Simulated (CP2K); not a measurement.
**CuF: relaxation of cell and atoms with PBE+D3**

Crystal: CuF.

```
Cu F
1.0
     2.47101    0.00000    0.00000
     0.00000    2.47101    0.00000
     0.00000    0.00000    3.41650
Cu F
1 1
Direct
  0.00000 0.00000 0.00000
  0.50000 0.50000 0.50000
```

The cell was built by a generator and needn't be a form met in nature.

* Program: CP2K 2026.2
* Task: relaxation of cell and atoms
* Functional: PBE
* Dispersion: D3
* Potentials or basis: POTENTIAL_UZH Cu GTH-PBE-q11, F GTH-PBE-q7; DZVP-MOLOPT-PBE-GTH basis
* Density cutoff: 10204 eV
* k mesh: 8 × 8 × 6
* Occupations: fermi-dirac, width 0.05 eV
* Spin: no spin polarisation
* SCF solver: diagonalisation with k points
* Quickstep method: GPW
* EPS_DEFAULT: 1.0E-9
* EPS_SCF: 1.0E-6
* MAX_SCF: 100
* SCF_GUESS: ATOMIC
* Mesh centred on Gamma: yes
* CHOLESKY: OFF
* EPS_EIGVAL: 1.0E-7
* MIXING METHOD: BROYDEN_MIXING
* MIXING ALPHA: 0.4
* NBUFFER: 8
* NGRIDS: 5
* EXTRAPOLATION: USE_PREV_P
* Basis sets: Cu DZVP-MOLOPT-PBE-GTH-q11, F DZVP-MOLOPT-PBE-GTH-q7
* Potentials: Cu GTH-PBE-q11 of POTENTIAL_UZH, F GTH-PBE-q7 of POTENTIAL_UZH
* ADDED_MOS: [13]
* Optimiser: BFGS
* Most steps: 40
* KEEP_SPACE_GROUP: yes
* Force threshold (eV/A): 0.03 eV/Å
* PRESSURE_TOLERANCE (bar): 300 bar
* Target pressure (GPa): 0 GPa
* REL_CUTOFF (Ry): 60 Ry
* MIXING BETA (1/bohr): 1.5 1/bohr
* CUTOFF of the grids: 750 Ry
* Cutoff radius of the dispersion sum (A): 20

The relaxed volume is 10.63 Å³/atom and the relaxed cell is a = 2.772 Å, b = 2.772 Å, c = 2.767 Å, α = 90.00°, β = 90.00°, γ = 90.00°. The space group after relaxing (to 0.05 Å) is Pm-3m (No. 221), the energy gained by relaxing is 91.6 meV/atom and the ionic steps are 16. The pressure after relaxing is 0.0 GPa. The band gap on the k mesh is none (metal or under the smearing width) and the mulliken charges are Cu +0.50; F -0.50 e.

Step by step:
```
step  energy change (eV)  largest force (eV/Å)  volume (Å³)
   1              0.0000                0.0000        20.86
   2             -0.0073                0.0000        20.92
   3             -0.1031                0.0000        22.16
   4             -0.1153                0.0000        22.51
   5             -0.1220                0.0000        22.72
   6             -0.1293                0.0000        22.83
   7             -0.1442                0.0000        22.77
   8             -0.1693                0.0000        22.31
   9             -0.1780                0.0000        21.42
  10             -0.1842                0.0000        21.74
  11             -0.1863                0.0000        21.55
  12             -0.1829                0.0000        21.28
  13             -0.1831                0.0000        21.25
  14             -0.1832                0.0000        21.25
  15             -0.1832                0.0000        21.26
  16             -0.1832                0.0000        21.26
```

Final structure:
```cif
data_structure
_symmetry_space_group_name_H-M 'P 1'
_symmetry_Int_Tables_number 1
_cell_length_a 2.7718
_cell_length_b 2.7718
_cell_length_c 2.7669
_cell_angle_alpha 90.000
_cell_angle_beta 90.000
_cell_angle_gamma 90.000
_cell_volume 21.26
loop_
_atom_site_label
_atom_site_type_symbol
_atom_site_fract_x
_atom_site_fract_y
_atom_site_fract_z
_atom_site_occupancy
Cu1 Cu 0.00000 0.00000 0.00000 1
F1 F 0.50000 0.50000 0.50000 1
```

Levels at points of the mesh, in eV from the Fermi level:
```csv
k point,band 7,band 8,band 9,band 10,band 11,band 12
"(0.00, 0.00, 0.00)",-1.88,-0.44,-0.44,-0.44,16.41,16.41
"(0.00, 0.00, 0.50)",-0.39,-0.27,-0.27,3.87,4.50,16.42
"(0.00, 0.50, 0.00)",-0.39,-0.27,-0.27,3.88,4.48,16.40
"(0.00, 0.50, 0.50)",-0.83,-0.82,-0.04,5.19,8.13,8.16
"(0.50, 0.00, 0.00)",-0.39,-0.27,-0.27,3.88,4.48,16.40
"(0.50, 0.00, 0.50)",-0.83,-0.82,-0.04,5.19,8.13,8.16
"(0.50, 0.50, 0.00)",-0.82,-0.82,-0.04,5.16,8.14,8.14
"(0.50, 0.50, 0.50)",-0.15,-0.02,-0.01,6.60,6.62,6.62
```

Wall time 11 min on 1 thread of Intel(R) Xeon(R) Platinum 8375C CPU @ 2.90GHz (Ice Lake), on a shared host, peak memory 0.4 GiB.

Caveat: Mulliken charges move with the basis; the basis of atomic orbitals isn't converged, which shifts pressures, moduli and gaps; the run has no spin polarisation; semilocal functionals often make such compounds metallic where correlation or magnetic order opens a gap, which also shifts bond lengths; pairwise dispersion overbinds metals, which lowers pressure and volume. With open d or f shells a metallic result of PBE can be an artefact of self-interaction; +U or a hybrid may open a gap.
